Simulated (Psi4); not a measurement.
**C2F4O (trifluoroacetyl fluoride): SVWN5/cc-pVDZ**

What is the energy change on altering one bond length of C2F4O (trifluoroacetyl fluoride) at SVWN5/cc-pVDZ? 

The results are computed with Psi4 1.11.

### Step 1. Starting point

C2F4O: 7 atoms, total charge 0, spin state singlet. As SMILES, `O=C(F)C(F)(F)F`. Geometry: relaxed at PBE0-D4/def2-TZVP.

Bond lengths: O1–C2 1.172 Å, C2–F3 1.326 Å, C2–C4 1.542 Å, C4–F5 1.330 Å, C4–F6 1.330 Å, C4–F7 1.318 Å. Angles: O1–C2–F3 124.0°, O1–C2–C4 126.4°, F3–C2–C4 109.5°, C2–C4–F5 109.8°, C2–C4–F6 109.8°, C2–C4–F7 110.2°, F5–C4–F6 108.7°, F5–C4–F7 109.1°, F6–C4–F7 109.1°.

### Step 2. Energy and forces at SVWN5/cc-pVDZ

The input, job.dat:

```
memory 2200 MB

molecule geom {
  0 1
  O      1.061180    -1.396170     0.701140
  C      0.088980    -0.798110     0.435150
  F     -1.136840    -1.201010     0.739860
  C      0.018150     0.551850    -0.306440
  F     -0.697880     0.418270    -1.418740
  F     -0.564330     1.461580     0.468830
  F      1.230750     0.963590    -0.619810
  symmetry c1
}

set globals {
  basis cc-pVDZ
  reference rks
  puream true
  e_convergence 1e-09
  d_convergence 1e-08
  scf_type pk
  dft_radial_points 99
  dft_spherical_points 590
}

e = gradient("scf", dft_functional={"name": "SVWN5", "x_functionals": {"LDA_X": {}}, "c_functionals": {"LDA_C_VWN": {}}})
```

Command:

```console
$ psi4 -i job.dat -o job.out -n 1
```

job.out:

```text
[...]
  Running in c1 symmetry.
[...]
  Nuclear repulsion =  336.982269552340540
[...]
  Multiplicity = 1
[...]
  Nalpha       = 28
  Nbeta        = 28
[...]
    Number of basis functions: 98
[...]
   @RKS iter   1:  -546.96359965215083    7.66594e-02   6.58549e-03 ADIIS/DIIS
[...]
   @RKS iter  13:  -547.11406827064673   -7.95808e-13   1.58940e-09 DIIS
[...]
    Orbital Energies [Eh]
    ---------------------
    Doubly Occupied:
       1A    -24.163082     2A    -24.159720     3A    -24.159045
       4A    -24.159011     5A    -18.665056     6A    -10.045009
       7A     -9.971423     8A     -1.243968     9A     -1.182220
      10A     -1.150924    11A     -1.149075    12A     -1.022283
      13A     -0.704833    14A     -0.614431    15A     -0.572674
      16A     -0.568828    17A     -0.557901    18A     -0.483374
      19A     -0.461121    20A     -0.435811    21A     -0.432459
      22A     -0.428403    23A     -0.399270    24A     -0.395597
      25A     -0.372503    26A     -0.369962    27A     -0.361445
      28A     -0.294057
[...]
  @RKS Final Energy:  -547.11406827064673
   => Energetics <=
    Nuclear Repulsion Energy =            336.9822695523405400
    One-Electron Energy =               -1431.9219184255634900
    Two-Electron Energy =                 605.3559319619472490
    DFT Exchange-Correlation Energy =     -57.5303513593710605
    Empirical Dispersion Energy =           0.0000000000000000
    VV10 Nonlocal Energy =                  0.0000000000000000
    Total Energy =                       -547.1140682706467260
[...]
 Multipole Moments:
 ------------------------------------------------------------------------------------
     Multipole            Electronic (a.u.)      Nuclear  (a.u.)        Total (a.u.)
 ------------------------------------------------------------------------------------
 L = 1.  Multiply by 2.5417464519 to convert [e a0] to [Debye]
 Dipole X            :         -1.1976628            0.9793085           -0.2183543
 Dipole Y            :          1.5245627           -1.3638575            0.1607052
 Dipole Z            :         -0.7632146            0.6885256           -0.0746890
 Magnitude           :                                                    0.2812174
[...]
  -Total Gradient:
     Atom            X                  Y                   Z
    ------   -----------------  -----------------  -----------------
       1       -0.022855334228     0.013482569958    -0.005925818661
       2        0.014081613503    -0.020088389386     0.010166306874
       3        0.007714142865     0.001338744897    -0.001255830092
       4        0.000714839059     0.008166224450    -0.004561223094
       5        0.002823281608     0.000362190728     0.003256482742
       6        0.002419442722    -0.002719516892    -0.002313820890
       7       -0.004921766549    -0.000524481578     0.000626595860
[...]
```

It took 18 s on 1 thread of Intel Xeon 6975P-C (Granite Rapids), shared host; peak memory 0.64 GiB.

### Step 3. The distorted shape, same level

The input, c2f4o.in:

```
memory 2200 MB

molecule mol {
  O      0.697396    -1.519693     0.795152
  C     -0.274804    -0.921633     0.529162
  F     -1.500624    -1.324533     0.833872
  C     -0.345634     0.428327    -0.212428
  F     -1.061664     0.294747    -1.324728
  F     -0.928114     1.338057     0.562842
  F      1.230750     0.963590    -0.619810
  units angstrom
  symmetry c1
  no_reorient
  no_com
}

set basis cc-pVDZ
set puream true
set e_convergence 1e-09
set d_convergence 1e-08
set scf_type pk
set dft_radial_points 99
set dft_spherical_points 590

result, w = gradient("scf", dft_functional={"name": "SVWN5", "x_functionals": {"LDA_X": {}}, "c_functionals": {"LDA_C_VWN": {}}}, return_wfn=True)
```

Command:

```console
$ psi4 -i c2f4o.in -o c2f4o.out -n 1
```

c2f4o.out:

```text
[...]
  Running in c1 symmetry.
[...]
  Nuclear repulsion =  323.089074049314092
[...]
  Multiplicity = 1
[...]
  Nalpha       = 28
  Nbeta        = 28
[...]
    Number of basis functions: 98
[...]
   @RKS iter   1:  -546.88887982358381   -1.94461e-01   6.87569e-03 ADIIS/DIIS
[...]
   @RKS iter  13:  -547.05654496223258   -1.13687e-12   4.01692e-09 DIIS
[...]
    Orbital Energies [Eh]
    ---------------------
    Doubly Occupied:
       1A    -24.192439     2A    -24.192403     3A    -24.179423
       4A    -24.093242     5A    -18.674197     6A    -10.063353
       7A     -9.989137     8A     -1.241053     9A     -1.196170
      10A     -1.173370    11A     -1.033950    12A     -1.021466
      13A     -0.720645    14A     -0.619707    15A     -0.576961
      16A     -0.574524    17A     -0.529794    18A     -0.496373
      19A     -0.468028    20A     -0.452640    21A     -0.432793
      22A     -0.413976    23A     -0.406923    24A     -0.381163
      25A     -0.376877    26A     -0.322543    27A     -0.321907
      28A     -0.304075
[...]
  @RKS Final Energy:  -547.05654496223258
   => Energetics <=
    Nuclear Repulsion Energy =            323.0890740493140925
    One-Electron Energy =               -1404.2874772855911942
    Two-Electron Energy =                 591.4984945733560835
    DFT Exchange-Correlation Energy =     -57.3566362993116670
    Empirical Dispersion Energy =           0.0000000000000000
    VV10 Nonlocal Energy =                  0.0000000000000000
    Total Energy =                       -547.0565449622325787
[...]
 Multipole Moments:
 ------------------------------------------------------------------------------------
     Multipole            Electronic (a.u.)      Nuclear  (a.u.)        Total (a.u.)
 ------------------------------------------------------------------------------------
 L = 1.  Multiply by 2.5417464519 to convert [e a0] to [Debye]
 Dipole X            :         34.1335894          -34.9227586           -0.7891692
 Dipole Y            :          6.8920947           -6.9364873           -0.0443926
 Dipole Z            :         -6.2159372            6.2950632            0.0791261
 Magnitude           :                                                    0.7943675
[...]
  -Total Gradient:
     Atom            X                  Y                   Z
    ------   -----------------  -----------------  -----------------
       1       -0.018637711001     0.012471862259    -0.005660897828
       2       -0.006853367870    -0.019761206876     0.011443680117
       3        0.007624592929    -0.003307793168     0.001320404830
       4       -0.040191957735    -0.022650180158     0.015372556160
       5       -0.021112026469    -0.006728139886    -0.010003507717
       6       -0.019476062851     0.006111287265     0.013223642848
       7        0.098676244546     0.033865663602    -0.025703470576
[...]
```

Run time: 17 s. Hardware: 1 thread of Intel Xeon 6975P-C (Granite Rapids), shared host; peak memory 0.64 GiB.

### Step 4. What came out

Level: SVWN5/cc-pVDZ.

| quantity | value |
| --- | --- |
| first shape: total energy | -547.11407 Eh |
| first shape: dipole moment | 0.71 D |
| first shape: HOMO energy | -8.00 eV |
| first shape: LUMO energy | -2.75 eV |
| first shape: HOMO–LUMO gap | 5.25 eV |
| first shape: largest force on an atom | 1.398 eV/Å |
| distorted shape: total energy | -547.05654 Eh |
| distorted shape: dipole moment | 2.02 D |
| distorted shape: HOMO energy | -8.27 eV |
| distorted shape: LUMO energy | -3.13 eV |
| distorted shape: HOMO–LUMO gap | 5.14 eV |
| distorted shape: largest force on an atom | 5.525 eV/Å |
| energy change with the C4–F7 bond stretched from 1.318 to 1.714 Å | 1.565 eV |

**Reading.** With the C4–F7 bond stretched from 1.318 to 1.714 Å the energy rises by 1.57 eV (36 kcal/mol). The first shape isn't relaxed at this level, so the change isn't measured from a minimum. The largest force (first shape) is 1.40 eV/Å: the shape isn't a stationary point for this species at this level.
